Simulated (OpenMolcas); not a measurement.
# Fe⁴⁺ with 6 ligands (fluoride): CASSCF and CASPT2 levels and susceptibility

Which state of Fe⁴⁺ lies lowest among these ligands, how large is the field, and what χT follows?

The numbers are computed with OpenMolcas 26.06 (state-averaged CASSCF and CASPT2, spin-orbit coupling by RASSI with atomic mean-field integrals), except any that are marked as measured or tabulated.

### 1 The system

| Item | Value |
| --- | --- |
| Species | Fe⁴⁺ (iron, Z = 26, 22 electrons) |
| Basis | ANO-RCC-VDZP [5s4p2d1f], 118 functions with the ligands |
| Scalar Hamiltonian | DKH2, point nucleus |
| Inactive shells | 1s 2s 2p 3s 3p of the metal, and all ligand shells |
| Active space | 4 electrons in 5 orbitals (3d) |
| Some configurations of this space | 3d4 |
| Orbitals | optimised for each spin and parity, averaged over all roots |

The outer shells:

3d4
```
3d [↑ ][↑ ][↑ ][↑ ][  ]
```

Fe⁴⁺ is taken with 6 ligands (fluoride) in octahedron coordination (Oh) at 1.84 Å. A charge of +0.333 e stands 2.6 Å behind each ligand. Ligand basis ANO-RCC-VDZP. The distances are assumed, not relaxed.

```xyz
7

Fe    0.0000    0.0000    0.0000
F     1.8400    0.0000    0.0000
F     0.0000    1.8400    0.0000
F    -1.8400    0.0000    0.0000
F     0.0000   -1.8400    0.0000
F     0.0000    0.0000    1.8400
F     0.0000    0.0000   -1.8400
```

Each step is its own input file, run in one work folder so that later steps find the files of earlier ones. Labels, J, g values, rates, χT and fits are worked out afterwards by a script from the matrices that RASSI stores. The input lists half of the charges; inversion (Group=XYZ) makes the rest.

### 2 Basis and integrals

File a.inp:

```
&GATEWAY
Coord
7

Fe 0.0 0.0 0.0
F 1.840000 0.000000 0.000000
F 0.000000 1.840000 0.000000
F -1.840000 0.000000 0.000000
F 0.000000 -1.840000 0.000000
F 0.000000 0.000000 1.840000
F 0.000000 0.000000 -1.840000
Basis=Fe.ANO-RCC-VDZP,F.ANO-RCC-VDZP
Group=XYZ
NoMove
AngMom=0.0 0.0 0.0
AMFI
RICD
XField
3 Angstrom 0
4.440000 0.000000 0.000000 0.333333
0.000000 4.440000 0.000000 0.333333
0.000000 0.000000 4.440000 0.333333
&SEWARD
```

Started as:

```sh
OMP_NUM_THREADS=1 MOLCAS_MEM=2457 MOLCAS_PROJECT=a pymolcas a.inp > a.log
```

What it wrote:

```text
Basis set label: FE.ANO-RCC...5S4P2D1F.

      Electronic valence basis set:
      ------------------
      Associated Effective Charge  26.000000 au
      Associated Actual Charge     26.000000 au
      Nuclear Model: Point charge

      Shell  nPrim  nBasis  Cartesian Spherical Contaminant
         s      21       5        X
         p      15       4        X
         d      10       2                 X
         f       6       1                 X
                  Relativistic Douglas-Kroll-Hess integrals:
                    - DKH order of Hamiltonian: 2
                    - DKH order of Properties : 0
                  Atomic mean-field integrals
```

### 3 Reference wave functions, quintets of even parity, 5 roots

File a.inp:

```
&RASSCF
FileOrb=start.orb
Symmetry=1
Spin=5
nActEl=4 0 0
Inactive=18 21
Ras2=5 0
CIRoot=5 5 1
SDav=5
CIMx=300
Iter=150 100
PrWF=0.3
OrbListing=Nothing
MaxOrb=0
LevShft=1.0
>>> COPY $Project.JobIph JOB001
```

Started as:

```sh
OMP_NUM_THREADS=1 MOLCAS_MEM=2457 MOLCAS_PROJECT=a pymolcas a.inp > a.log
```

start.orb holds start orbitals that the driver prepared beforehand, or those of the step before.

What it wrote, cut to the lines that bear on the results:

```text
[...]
      Number of active orbitals                  5
[...]
      Spin quantum number                      2.0
[...]
      Active orbitals                            5   0
[...]
      Number of CSFs                             5
      Number of root(s) required                 5
[...]
      Convergence after 15 iterations
[...]
      Natural orbitals and occupation numbers for root  1
      sym 1:   1.000000   0.000000   1.000000   1.000000   1.000000
      Natural orbitals and occupation numbers for root  2
      sym 1:   1.000000   1.000000   0.000000   1.000000   1.000000
      Natural orbitals and occupation numbers for root  3
      sym 1:   1.000000   0.000000   1.000000   1.000000   1.000000
::    RASSCF root number  1 Total energy:  -1869.17767929
::    RASSCF root number  2 Total energy:  -1869.17767929
::    RASSCF root number  3 Total energy:  -1869.08154131
::    RASSCF root number  4 Total energy:  -1869.08154131
::    RASSCF root number  5 Total energy:  -1869.08154131
```

### 4 CASSCF: triplets of even parity, 45 roots

File a.inp:

```
&RASSCF
FileOrb=start.orb
Symmetry=1
Spin=3
nActEl=4 0 0
Inactive=18 21
Ras2=5 0
CIRoot=45 45 1
SDav=45
CIMx=300
Iter=150 100
PrWF=0.3
OrbListing=Nothing
MaxOrb=0
LevShft=1.0
>>> COPY $Project.JobIph JOB002
```

What it wrote, cut to the lines that bear on the results:

```text
[...]
      Number of active orbitals                  5
[...]
      Spin quantum number                      1.0
[...]
      Active orbitals                            5   0
[...]
      Number of CSFs                            45
      Number of root(s) required                45
[...]
      Convergence after 13 iterations
[...]
      Natural orbitals and occupation numbers for root  1
      sym 1:   0.999580   0.017466   0.044417   1.000378   1.938159
      Natural orbitals and occupation numbers for root  2
      sym 1:   1.938759   0.043979   0.017356   0.999403   1.000503
      Natural orbitals and occupation numbers for root  3
      sym 1:   0.999388   0.017417   0.044245   1.938402   1.000549
::    RASSCF root number  1 Total energy:  -1869.13413222
::    RASSCF root number  2 Total energy:  -1869.13413222
::    RASSCF root number  3 Total energy:  -1869.13413222
[...]
::    RASSCF root number 27 Total energy:  -1868.96205134
::    RASSCF root number 28 Total energy:  -1868.95309803
::    RASSCF root number 29 Total energy:  -1868.95309803
::    RASSCF root number 30 Total energy:  -1868.95309803
```

### 5 CASSCF: singlets of even parity, 50 roots

File a.inp:

```
&RASSCF
FileOrb=start.orb
Symmetry=1
Spin=1
nActEl=4 0 0
Inactive=18 21
Ras2=5 0
CIRoot=50 50 1
SDav=50
CIMx=300
Iter=150 100
PrWF=0.3
OrbListing=Nothing
MaxOrb=0
LevShft=1.0
>>> COPY $Project.JobIph JOB003
```

What it wrote, cut to the lines that bear on the results:

```text
[...]
      Number of active orbitals                  5
[...]
      Spin quantum number                      0.0
[...]
      Active orbitals                            5   0
[...]
      Number of CSFs                            50
      Number of root(s) required                50
[...]
      Convergence after 12 iterations
[...]
      Natural orbitals and occupation numbers for root  1
      sym 1:   1.086129   0.020450   0.076584   1.899014   0.917823
      Natural orbitals and occupation numbers for root  2
      sym 1:   1.899360   0.076439   0.020138   1.087006   0.917058
      Natural orbitals and occupation numbers for root  3
      sym 1:   0.990669   0.034233   0.087400   1.007121   1.880576
::    RASSCF root number  1 Total energy:  -1869.07639295
::    RASSCF root number  2 Total energy:  -1869.07639295
::    RASSCF root number  3 Total energy:  -1869.07639295
[...]
::    RASSCF root number 27 Total energy:  -1868.92215508
::    RASSCF root number 28 Total energy:  -1868.90777922
::    RASSCF root number 29 Total energy:  -1868.88700126
::    RASSCF root number 30 Total energy:  -1868.88700126
```

### 6 State interaction with spin-orbit coupling

File a.inp:

```
&RASSI
NrOfJobIphs=3 5 45 50
1 2 3 4 5
1 2 3 4 5 6 7 8 9 10 11 12 13 14 15 16 17 18 19 20 21 22 23 24 25 26 27
28 29 30 31 32 33 34 35 36 37 38 39 40 41 42 43 44 45
1 2 3 4 5 6 7 8 9 10 11 12 13 14 15 16 17 18 19 20 21 22 23 24 25 26 27
28 29 30 31 32 33 34 35 36 37 38 39 40 41 42 43 44 45 46 47 48 49 50
IphNames
JOB001
JOB002
JOB003
EJob
SpinOrbit
DIPRint=1.0
SOCoupling=1000.0
Subsets=2
Property=9
'ANGMOM' 1 'ANGMOM' 2 'ANGMOM' 3 'MLTPL  1' 1 'MLTPL  1' 2 'MLTPL  1' 3
'AMFI' 1 'AMFI' 2 'AMFI' 3
SOProperty=3
'ANGMOM' 1 'ANGMOM' 2 'ANGMOM' 3
```

What it wrote, cut to the lines that bear on the results:

```text
SPIN-FREE ENERGIES:
  (Shifted by EMIN (a.u.) =      -1869.1776792919)
 SF State       Relative EMIN(au)   Rel lowest level(eV)    D:o, cm**(-1)
     1             0.0000000000        0.0000000000              0.0000
     2             0.0000000000        0.0000000000              0.0000
     6             0.0435470703        1.1849761499           9557.4772
     7             0.0435470703        1.1849761499           9557.4772
     8             0.0435470708        1.1849761626           9557.4773
     3             0.0961379773        2.6160476345          21099.8471
     4             0.0961379773        2.6160476345          21099.8471
     5             0.0961379773        2.6160476345          21099.8471
    51             0.1012863382        2.7561416693          22229.7817
    52             0.1012863382        2.7561416693          22229.7817
[...]
Eigenvalues of complex Hamiltonian:
   -----------------------------------
  (Shifted by EMIN (a.u.) =      -1869.1776792919)
 SO State       Relative EMIN(au)   Rel lowest level(eV)    D:o, cm**(-1)
     1            -0.0003435947        0.0000000000              0.0000
     2            -0.0002649384        0.0021403452             17.2630
     3            -0.0002649384        0.0021403452             17.2630
     4            -0.0002649384        0.0021403452             17.2630
     5            -0.0001877657        0.0042403213             34.2005
     6            -0.0001877657        0.0042403213             34.2005
     7            -0.0001243908        0.0059648414             48.1097
     8            -0.0001243908        0.0059648414             48.1097
     9            -0.0001243908        0.0059648414             48.1097
    10            -0.0000607609        0.0076962973             62.0748
    11             0.0416246882        1.1420151538           9210.9734
[...]
```

Time for these steps: 34 s (1 thread of Arm Neoverse V2, shared host).

States without spin-orbit coupling:

```tsv
state	degeneracy	E (cm-1)
5E	2	0
3T1	3	9557
5T2	3	21100
1T2	3	22230
3E	2	22323
1E	2	23788
3T1	3	25326
3T2	3	26288
3A1	1	28379
3A2	1	28578
1A1	1	30940
3E	2	31499
1A2	1	35016
1T2	3	35055
1T1	3	37480
3T1	3	39787
1E	2	40949
3T2	3	41297
3T1	3	41982
3T2	3	47325
3T2	3	49290
3E	2	49998
1T2	3	51575
1E	2	53485
```

With spin-orbit coupling:

```tsv
E (cm-1)	Degeneracy	Label	2S+1
0.0	1	A1	5
17.3	3	T1	5
34.2	2	E	5
48.1	3	T2	5
62.1	1	A2	5
9211	1	A1	3
9438	3	T1	3
9808	3	T2	3
9827	2	E	3
20850	1	A1	5
20868	3	T1	5
20880	3	T2	5
21225	2	E	5
21233	3	T1	5
21461	3	T2	5
22015	3	T2	1
22370	3	T1	3
22572	3	T2	3
23711	2	E	1
24971	1	A1	3
25198	3	T1	3
25659	2	E	3
25696	3	T2	3
26270	3	T1	3
```

The table of states holds 24 of 43 computed; the rest, higher up, is left out.

Powder χT (cm³ K/mol): 0.47 at 2 K, 1.15 at 5 K, 1.96 at 10 K, 2.56 at 20 K, 2.87 at 50 K, 2.93 at 100 K, 2.94 at 150 K, 2.95 at 200 K, 2.95 at 250 K, 2.96 at 300 K.

The orbitals of the open shell are 77 to 94 % metal; the Mulliken charge of the metal is +2.14 e.

[end of part 1 of 2]
